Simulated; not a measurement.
A first try at a comparison of dispersion corrections of CH₄OSeSi, SMILES C1O[SiH2][Se]1, using the program, Python API.

The cells in order, each with its output:

In [1]:
```python
import dft as az
```

In [2]:
```python
geometry_ang = [
    ("C", [-0.313, 1.044, -0.1915]),
    ("O", [0.2701, 0.4677, 0.8992]),
    ("Si", [0.3499, -1.1146, 0.2573]),
    ("Se", [-0.5346, -0.3209, -1.5542]),
    ("H", [0.2851, 1.89, -0.6265]),
    ("H", [-1.3449, 1.5176, 0.1055]),
    ("H", [1.8071, -1.5051, 0.0387]),
    ("H", [-0.4275, -2.0358, 1.0157]),
]
molecule = az.Crystal.molecule()
for symbol, xyz in geometry_ang:
    molecule = molecule.atom(symbol, xyz)
```

In [3]:
```python
base = (
    molecule.calculation()
    .basis(gaussian="def2-SVP")
    .occupations("fermi_dirac", width=0.1)
)
for name in ["revpbe", "b3lyp"]:
    for correction in ("d3bj", "d4"):
        data = base.functional(name, dispersion=correction).run(threads=1).report
        print(f"{name:8s} {correction:5s} total {data['free_energy_ev']:.5f} eV, of which dispersion {1000 * data['dispersion']['energy']['ev']:.2f} meV")
```
```text
Traceback (most recent call last):
  File "<cell 3>", line 8, in <module>
    data = base.functional(name, dispersion=correction).run(threads=1).report
           ~~~~~~~~~~~~~~~~~~~~~~~~~~~~~~~~~~~~~~~~~~~~~~~~^^^^^^^^^^^
  ...
dft.RefusalError: invalid value for `basis.gaussian`: such a run doesn't read scf.occupations; remove what it names
```

What is wrong, and how is it mended?

The fault: in this program a Gaussian-basis run takes no smearing. The change:

```diff
--- before
+++ after
@@
 # %%
-base = (
-    molecule.calculation()
-    .basis(gaussian="def2-SVP")
-    .occupations("fermi_dirac", width=0.1)
-)
+base = molecule.calculation().basis(gaussian="def2-SVP")
 for name in ["revpbe", "b3lyp"]:
```

Notebook, run cell by cell (the value of a cell's last expression is shown):

(earlier cells as before)

```python
base = molecule.calculation().basis(gaussian="def2-SVP")
for name in ["revpbe", "b3lyp"]:
    for correction in ("d3bj", "d4"):
        data = base.functional(name, dispersion=correction).run(threads=1).report
        print(f"{name:8s} {correction:5s} total {data['free_energy_ev']:.5f} eV, of which dispersion {1000 * data['dispersion']['energy']['ev']:.2f} meV")
```

    revpbe   d3bj  total -76356.19787 eV, of which dispersion -482.38 meV
    revpbe   d4    total -76356.31129 eV, of which dispersion -595.80 meV
    b3lyp    d3bj  total -76365.53846 eV, of which dispersion -369.70 meV
    b3lyp    d4    total -76365.49925 eV, of which dispersion -330.49 meV

Caveats:
- Total energies depend on the basis set; only differences at equal settings carry meaning.
- The geometry is a force-field or estimated start, not a minimum of this method, and the basis set is short of its limit. D4 holds the three-body term, and d3bj doesn't.
- b3lyp holds the VWN-RPA fit, as in Gaussian; the form of ORCA and Turbomole is b3lyp5.
- Finished in 12 s on 1 thread of Arm Neoverse V2 (shared host), peak memory 0.26 GiB.
